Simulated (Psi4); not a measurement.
**r2SCAN-3c/def2-mTZVPP (density fitting, counterpoise nocp, fragments set) run of Al2H2O4 (SMILES [O]=[Al][OH].[O]=[Al][OH])**

Aim: the interaction energy of Al2H2O4. The job is set up through a Python script.

The results are computed with Psi4 1.11.

5 further runs of the same task are left out: 5 set aside as unsound or not needed. Runs told in other sessions of the task aren't counted.

**1. Starting point**

Al2H2O4 has 8 atoms, charge 0, and is taken as a singlet. SMILES: `[O]=[Al][OH].[O]=[Al][OH]`. The parts were moved apart from a relaxed complex, to 1.4 times its contact distance, each keeping its shape in the complex.

Bond lengths: O1–Al2 1.571 Å, Al2–O3 1.636 Å, O5–Al6 1.572 Å, Al6–O7 1.628 Å, O3–H4 0.952 Å, O7–H8 0.954 Å. Angles: O1–Al2–O3 178.4°, O5–Al6–O7 178.9°, Al2–O3–H4 168.8°, Al6–O7–H8 177.9°.

**2. The interaction energy at r2SCAN-3c/def2-mTZVPP (density fitting, counterpoise nocp, fragments set)**

Contents of job.py:

```python
import psi4

psi4.set_memory(1600000000)
psi4.set_num_threads(1)
psi4.core.set_output_file('run.log', False)

mol = psi4.geometry("""
0 1
O     -3.201390    -2.409350     0.187890
Al    -1.948190    -1.667950     0.776950
O     -0.636130    -0.877330     1.350780
H      0.082330    -0.497540     1.846620
--
0 1
O      3.474360     3.262380    -2.302440
Al     2.404920     2.282740    -1.695810
O      1.309900     1.272750    -1.039130
H      0.652790     0.678700    -0.685550
units angstrom
symmetry c1
no_reorient
no_com
""")

energy_value, wavefunction = psi4.energy("r2scan-3c", bsse_type='nocp', molecule=mol, return_wfn=True)
print(f'r2scan-3c energy: {energy_value:.10f} Eh')
for k, v in sorted(psi4.core.scalar_variables().items()):
    print(f'{k:45s} {v:18.10f}')
```

Started as:

```sh
$ python job.py
```

run.log:

```text
Psi4 1.11 release

   => Loading Basis Set <=

    Name: DEF2-MTZVPP
    Role: ORBITAL
    Keyword: BASIS

   => R2SCAN3C: Empirical Dispersion <=

        a1 =       0.420000
        a2 =       5.650000
       alp =      16.000000
        s6 =       1.000000
        s8 =       0.000000
        s9 =       2.000000
        ga =       2.000000
        gc =       1.000000
        wf =       6.000000

         ---------------------------------------------------------
                                   SCF
                              RKS Reference
                        1 Threads,   1525 MiB Core
         ---------------------------------------------------------

  ==> Geometry <==

    Molecular point group: c1
    Full point group: C1

    Geometry (in Bohr), charge = 0, multiplicity = 1:

       Center              X                  Y                   Z               Mass
    ------------   -----------------  -----------------  -----------------  -----------------
         O           -6.049750320779    -4.553011640372     0.355060641712    15.994914619570
         AL          -3.681545540356    -3.151968690957     1.468222713175    26.981538530000
         O           -1.202111480187    -1.657913421648     2.552604255746    15.994914619570
         H            0.155581151909    -0.940214336460     3.489606057793     1.007825032230

  Running in c1 symmetry.

  Rotational constants: A =      0.51688  B =      0.03586  C =      0.03353 [cm^-1]
  Rotational constants: A =  15495.69424  B =   1074.92997  C =   1005.19971 [MHz]
  Nuclear repulsion =   87.382456553150533

  Charge       = 0
  Multiplicity = 1
  Electrons    = 30
  Nalpha       = 15
  Nbeta        = 15

  ==> Algorithm <==

  SCF Algorithm Type is DF.
  DIIS enabled.
  MOM disabled.
  Fractional occupation disabled.
  Guess Type is SAD.
  Energy threshold   = 1.00e-06
  Density threshold  = 1.00e-06
  Integral threshold = 1.00e-12

  ==> Primary Basis <==

  Basis Set: DEF2-MTZVPP
    Blend: DEF2-MTZVPP
    Number of shells: 33
    Number of basis functions: 75
    Number of Cartesian functions: 80
    Spherical Harmonics?: true
    Max angular momentum: 2

  ==> DFT Potential <==

   => LibXC <=

    Version 7.1.2

   => Composite Functional: R2SCAN3C <=

    Deriv               =              1
    GGA                 =           TRUE
    Meta                =           TRUE

    Exchange Hybrid     =          FALSE
    MP2 Hybrid          =          FALSE

   => Exchange Functionals <=

    1.0000   XC_MGGA_X_R2SCAN

   => Correlation Functionals <=

    1.0000   XC_MGGA_C_R2SCAN

   => LibXC Density Thresholds  <==

    XC_MGGA_C_R2SCAN:  1.00E-15
    XC_MGGA_X_R2SCAN:  1.00E-11

   => Molecular Quadrature <=

    Radial Scheme          =       TREUTLER
    Pruning Scheme         =           NONE
    Nuclear Scheme         =       TREUTLER

    Blocking Scheme        =         OCTREE
    BS radius alpha        =              1
    Pruning alpha          =              1
    Radial Points          =             75
    Spherical Points       =            302
    Total Points           =          87454
    Total Blocks           =            714
    Max Points             =            255
    Max Functions          =             73
    Weights Tolerance      =       1.00E-15

   => Loading Basis Set <=

    Name: (DEF2-MTZVPP AUX)
    Role: JKFIT
    Keyword: DF_BASIS_SCF

  ==> Integral Setup <==

  DFHelper Memory: AOs need 0.014 GiB; user supplied 0.746 GiB.
  SCF_SUBTYPE=INCORE selected. In-core MEM_DF algorithm will be used.
  Using in-core AOs.

  ==> MemDFJK: Density-Fitted J/K Matrices <==

    J tasked:                   Yes
    K tasked:                    No
    wK tasked:                   No
    Memory [MiB]:               763
    Algorithm:                 Core
    Schwarz Cutoff:           1E-12
    Mask sparsity (%):       2.8089
    Fitting Condition:        1E-10

   => Auxiliary Basis Set <=

  Basis Set: (DEF2-MTZVPP AUX)
    Blend: DEF2-UNIVERSAL-JKFIT
    Number of shells: 94
    Number of basis functions: 300
    Number of Cartesian functions: 361
    Spherical Harmonics?: true
    Max angular momentum: 4

  Cached 100.0% of DFT collocation blocks in 0.372 [GiB].

  Minimum eigenvalue in the overlap matrix is 8.5921238827E-04.
  Reciprocal condition number of the overlap matrix is 1.9163589176E-04.
    Using symmetric orthogonalization.

  ==> Pre-Iterations <==

  SCF Guess: Superposition of Atomic Densities via on-the-fly atomic UHF (no occupation information).

   -------------------------
    Irrep   Nso     Nmo
   -------------------------
     A         75      75
   -------------------------
    Total      75      75
   -------------------------

  ==> Iterations <==

                           Total Energy        Delta E     RMS |[F,P]|

[... 1 line left out ...]
   @DF-RKS iter   1:  -392.83514902170765   -5.12284e-02   1.73177e-02 ADIIS/DIIS
[... 1 line left out ...]
   @DF-RKS iter   3:  -393.08321961269024   -5.84688e+00   1.24308e-02 ADIIS/DIIS
[... 1 line left out ...]
   @DF-RKS iter   5:  -393.47598273506071   -4.34486e-02   8.27178e-04 ADIIS/DIIS
[... 1 line left out ...]
   @DF-RKS iter   7:  -393.47767377911464   -2.27424e-04   1.42138e-04 ADIIS/DIIS
[... 1 line left out ...]
   @DF-RKS iter   9:  -393.47771984613973   -7.41805e-06   4.44882e-06 DIIS
[... 1 line left out ...]
   @DF-RKS iter  11:  -393.47771988764976   -4.12115e-09   9.18004e-08 DIIS
[... 26 lines left out ...]
    Final Occupation by Irrep:
[... 9 lines left out ...]
    Nuclear Repulsion Energy =             87.3824565531505328
[... 1 line left out ...]
    Two-Electron Energy =                 275.0897239444959155
[... 1 line left out ...]
    Empirical Dispersion Energy =           0.0004697412185735
[... 1 line left out ...]
    Total Energy =                       -393.4777198876497550
[... 15 lines left out ...]
 Dipole Y            :         92.5751755          -91.6032078            0.9719676
[... 67 lines left out ...]
    Weights Tolerance      =       1.00E-15
[... 21 lines left out ...]
   @DF-RKS iter SAD:  -392.78613899453416   -3.92786e+02   0.00000e+00
[... 1 line left out ...]
   @DF-RKS iter   2:  -387.24695585315578    5.58737e+00   3.41336e-02 ADIIS/DIIS
[... 1 line left out ...]
   @DF-RKS iter   4:  -393.43266294422972   -3.45698e-01   4.76119e-03 ADIIS/DIIS
[... 1 line left out ...]
   @DF-RKS iter   6:  -393.47709988750114   -1.52241e-03   3.36725e-04 ADIIS/DIIS
[... 1 line left out ...]
   @DF-RKS iter   8:  -393.47738544122285   -4.29241e-05   5.60502e-05 DIIS
[... 1 line left out ...]
   @DF-RKS iter  10:  -393.47739320232279   -3.13390e-08   1.24169e-06 DIIS
[... 1 line left out ...]
  Energy and wave function converged.
[... 12 lines left out ...]
  @DF-RKS Final Energy:  -393.47739320610515
[... 4 lines left out ...]
    One-Electron Energy =                -720.0089360097573490
[... 1 line left out ...]
    DFT Exchange-Correlation Energy =     -36.2212441801362957
[... 1 line left out ...]
    VV10 Nonlocal Energy =                  0.0000000000000000
[... 15 lines left out ...]
 Dipole X            :       -134.1421393          132.6414452           -1.5006941
[... 1 line left out ...]
 Dipole Z            :         94.2942784          -93.4727328            0.8215456
[... 30 lines left out ...]
    Geometry (in Bohr), charge = 0, multiplicity = 1:

       Center              X                  Y                   Z               Mass
    ------------   -----------------  -----------------  -----------------  -----------------
         O           -6.049750320779    -4.553011640372     0.355060641712    15.994914619570
         AL          -3.681545540356    -3.151968690957     1.468222713175    26.981538530000
         O           -1.202111480187    -1.657913421648     2.552604255746    15.994914619570
[... 4 lines of this table left out ...]
         H            1.233594317438     1.282557121348    -1.295501745308     1.007825032230

  Running in c1 symmetry.

  Rotational constants: A =      0.31479  B =      0.01255  C =      0.01207 [cm^-1]
  Rotational constants: A =   9437.27238  B =    376.15026  C =    361.73292 [MHz]
  Nuclear repulsion =  255.870209508189419

  Charge       = 0
  Multiplicity = 1
  Electrons    = 60
  Nalpha       = 30
  Nbeta        = 30

  ==> Primary Basis <==

  Basis Set: DEF2-MTZVPP
    Blend: DEF2-MTZVPP
    Number of shells: 66
    Number of basis functions: 150
    Number of Cartesian functions: 160
    Spherical Harmonics?: true
    Max angular momentum: 2

   => Molecular Quadrature <=

    Radial Scheme          =       TREUTLER
    Pruning Scheme         =           NONE
    Nuclear Scheme         =       TREUTLER

    Blocking Scheme        =         OCTREE
    BS radius alpha        =              1
    Pruning alpha          =              1
    Radial Points          =             75
    Spherical Points       =            302
    Total Points           =         174053
    Total Blocks           =           1377
    Max Points             =            256
    Max Functions          =            115
    Weights Tolerance      =       1.00E-15

  ==> Integral Setup <==

  DFHelper Memory: AOs need 0.085 GiB; user supplied 0.085 GiB.
  SCF_SUBTYPE=INCORE selected. In-core MEM_DF algorithm will be used.
  Using in-core AOs.

  ==> MemDFJK: Density-Fitted J/K Matrices <==

    J tasked:                   Yes
    K tasked:                    No
    wK tasked:                   No
    Memory [MiB]:                87
    Algorithm:                 Core
    Schwarz Cutoff:           1E-12
    Mask sparsity (%):      22.7644
    Fitting Condition:        1E-10

   => Auxiliary Basis Set <=

  Basis Set: (DEF2-MTZVPP AUX)
    Blend: DEF2-UNIVERSAL-JKFIT
    Number of shells: 188
    Number of basis functions: 600
    Number of Cartesian functions: 722
    Spherical Harmonics?: true
    Max angular momentum: 4

  Cached 50.0% of DFT collocation blocks in 0.532 [GiB].

  Minimum eigenvalue in the overlap matrix is 8.0089630176E-04.
  Reciprocal condition number of the overlap matrix is 1.7436986520E-04.
    Using symmetric orthogonalization.

  ==> Pre-Iterations <==

  SCF Guess: Superposition of Atomic Densities via on-the-fly atomic UHF (no occupation information).

   -------------------------
    Irrep   Nso     Nmo
   -------------------------
     A        150     150
   -------------------------
    Total     150     150
   -------------------------

  ==> Iterations <==

                           Total Energy        Delta E     RMS |[F,P]|

   @DF-RKS iter SAD:  -785.57651143314024   -7.85577e+02   0.00000e+00
   @DF-RKS iter   1:  -785.66724412931728   -9.07327e-02   1.22474e-02 ADIIS/DIIS
   @DF-RKS iter   2:  -774.18952134604740    1.14777e+01   2.42357e-02 ADIIS/DIIS
   @DF-RKS iter   3:  -786.04145202737004   -1.18519e+01   9.37014e-03 ADIIS/DIIS
   @DF-RKS iter   4:  -786.87123815112329   -8.29786e-01   2.90724e-03 ADIIS/DIIS
   @DF-RKS iter   5:  -786.95137720651883   -8.01391e-02   6.63841e-04 ADIIS/DIIS
   @DF-RKS iter   6:  -786.95496435476116   -3.58715e-03   2.20581e-04 ADIIS/DIIS
   @DF-RKS iter   7:  -786.95518291593305   -2.18561e-04   1.78221e-04 ADIIS/DIIS
   @DF-RKS iter   8:  -786.95539531507472   -2.12399e-04   9.49998e-05 DIIS
   @DF-RKS iter   9:  -786.95545474563653   -5.94306e-05   5.28138e-05 DIIS
   @DF-RKS iter  10:  -786.95547419777563   -1.94521e-05   2.47298e-05 DIIS
   @DF-RKS iter  11:  -786.95548037508740   -6.17731e-06   1.92807e-06 DIIS
   @DF-RKS iter  12:  -786.95548040698077   -3.18934e-08   4.21388e-07 DIIS
  Energy and wave function converged.

  ==> Post-Iterations <==

   Electrons on quadrature grid:
      Ntotal   =   59.9999500981 ; deviation = -4.990e-05

    Orbital Energies [Eh]
    ---------------------

    Doubly Occupied:

       1A    -55.798222     2A    -55.786476     3A    -19.005867
       4A    -18.991650     5A    -18.896994     6A    -18.886548
       7A     -4.101726     8A     -4.090088     9A     -2.641480
[... 6 lines of this table left out ...]
      28A     -0.247683    29A     -0.237931    30A     -0.237893

    Virtual:

      31A     -0.116560    32A     -0.101227    33A     -0.017036
      34A     -0.012298    35A     -0.002318    36A     -0.001877
      37A      0.033636    38A      0.074798    39A      0.118007
[... 36 lines of this table left out ...]
     148A     43.529912   149A     43.540903   150A     43.666882

    Final Occupation by Irrep:
              A
    DOCC [    30 ]
    NA   [    30 ]
    NB   [    30 ]

  @DF-RKS Final Energy:  -786.95548040698077

   => Energetics <=

    Nuclear Repulsion Energy =            255.8702095081894186
    One-Electron Energy =               -1600.9132124589170871
    Two-Electron Energy =                 630.5256594715165193
    DFT Exchange-Correlation Energy =     -72.4387349563296254
    Empirical Dispersion Energy =           0.0005980285600086
    VV10 Nonlocal Energy =                  0.0000000000000000
    Total Energy =                       -786.9554804069807687

Computation Completed

Properties will be evaluated at   0.000000,   0.000000,   0.000000 [a0]

Properties computed using the SCF density matrix

 Multipole Moments:

 ------------------------------------------------------------------------------------
     Multipole            Electronic (a.u.)      Nuclear  (a.u.)        Total (a.u.)
 ------------------------------------------------------------------------------------

 L = 1.  Multiply by 2.5417464519 to convert [e a0] to [Debye]
 Dipole X            :        -26.7937526           26.9220399            0.1282873
 Dipole Y            :        -34.7750530           34.3193729           -0.4556802
 Dipole Z            :         49.4019108          -47.6349123            1.7669985
 Magnitude           :                                                    1.8293130

 ------------------------------------------------------------------------------------

	total time  =         22 seconds =       0.37 minutes

    Psi4 run time: 0:00:21.96

  //>>>>>>>>>>>>>>>>>>>>>>>>>>>>>>>>>>>//
  //          ManyBody Results         //
  //<<<<<<<<<<<<<<<<<<<<<<<<<<<<<<<<<<<//

   ==> N-Body: Non-Counterpoise Corrected (NoCP) energies <==

              MC n-Body  Total Energy            Interaction Energy                          N-body Contribution to Interaction Energy
                         [Eh]                    [Eh]                  [kcal/mol]            [Eh]                  [kcal/mol]
              §A  1     -786.955113093755        0.000000000000        0.000000000000        0.000000000000        0.000000000000
     FULL/RTN §A  2     -786.955480406981       -0.000367313226       -0.230492529074       -0.000367313226       -0.230492529074

   MC Legend: §A: "(auto)"

[set-up sections that repeat, and orbital energies of the middle runs, are left out above]
```

The script printed:

```text
r2scan-3c energy: -0.0003673132 Eh
CALCINFO NATOM                                      8.0000000000
CALCINFO NFR                                        2.0000000000
CALCINFO NMC                                        1.0000000000
CURRENT ENERGY                                     -0.0003673132
N-BODY (1)@(1) TOTAL ENERGY                      -393.4777198876
N-BODY (1, 2)@(1, 2) TOTAL ENERGY                -786.9554804070
N-BODY (2)@(2) TOTAL ENERGY                      -393.4773932061
NBODY NUMBER                                        3.0000000000
NOCP-CORRECTED 2-BODY CONTRIBUTION TO ENERGY       -0.0003673132
NOCP-CORRECTED INTERACTION ENERGY                  -0.0003673132
NOCP-CORRECTED INTERACTION ENERGY THROUGH 1-BODY       0.0000000000
NOCP-CORRECTED INTERACTION ENERGY THROUGH 2-BODY      -0.0003673132
NOCP-CORRECTED TOTAL ENERGY                      -786.9554804070
NOCP-CORRECTED TOTAL ENERGY THROUGH 1-BODY       -786.9551130938
NOCP-CORRECTED TOTAL ENERGY THROUGH 2-BODY       -786.9554804070
NUCLEAR REPULSION ENERGY                          255.8702095082
```

It took 38 s on 1 thread of AMD EPYC 7B13 (Zen 3), shared host; peak memory 0.87 GiB.

**3. Outcome**

At r2SCAN-3c/def2-mTZVPP (density fitting, counterpoise nocp, fragments set):

| quantity | value |
| --- | --- |
| interaction energy | -0.96 kJ/mol |
